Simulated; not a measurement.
# ZrRu: the cost of one run

Computed with an electronic-structure code (DFT PBE, scalar-relativistic, plane waves, PAW, unless a step's input says otherwise).

3 further runs of the same task are left out: 1 that didn't finish, 2 set aside as unsound or not needed.

### Step 1. The system as given

Symmetry: Pm-3m, No. 221, cubic system. The conventional cell has a = 3.270 Å, b = 3.270 Å, c = 3.270 Å, α = 90.00°, β = 90.00°, γ = 90.00°. Around Zr (site symmetry m-3m) lie 8 Ru at 2.83 Å. Ru (site symmetry m-3m) is surrounded by 8 Zr at 2.83 Å.

As a file:

```
Zr Ru
1.0
    -3.27014    0.00000    0.00000
     0.00000    3.27014    3.27014
     0.00000    3.27014   -3.27014
Zr Ru
2 2
Direct
  0.50000 0.50000 0.00000
  0.50000 0.00000 0.50000
  0.00000 0.00000 0.00000
  0.00000 0.50000 0.50000
```

It is built from the cell relaxed beforehand with the same method (17.49 Å³/atom).

### Step 2. Zero of the scan

Contents of input.yaml:

```yaml
crystal:
  lattice:
    - [-3.2701425816, 0.0, 0.0]
    - [0.0, 3.2701425816, 3.2701425816]
    - [0.0, 3.2701425816, -3.2701425816]
  atoms:
    - { symbol: Zr, position: [0.5, 0.5, 0.0] }
    - { symbol: Zr, position: [0.5, 0.0, 0.5] }
    - { symbol: Ru, position: [0.0, 0.0, 0.0] }
    - { symbol: Ru, position: [0.0, 0.5, 0.5] }
basis:
  ecutwfc: 420
kpoints:
  mp_grid: { grid: [10, 8, 8] }
hamiltonian:
  xc: pbe
scf:
  occupations: { method: gaussian, width: 0.15 }
output:
  forces: true
  stress: true
  eigenvalues: true
  write_density: true
  write_potential: true
  elf: true
  volumetric_format: npy
```

Command:

```sh
> dft run input.yaml --threads 1 --pin off --max-ram 2560MiB --backend cpu --events-out ev --progress --plain --runs-dir out
```

What time and memory should one allow on 1 thread of Intel Xeon 6975P-C (Granite Rapids), shared host?

About 6.1 s, with a peak of 0.46 GiB.
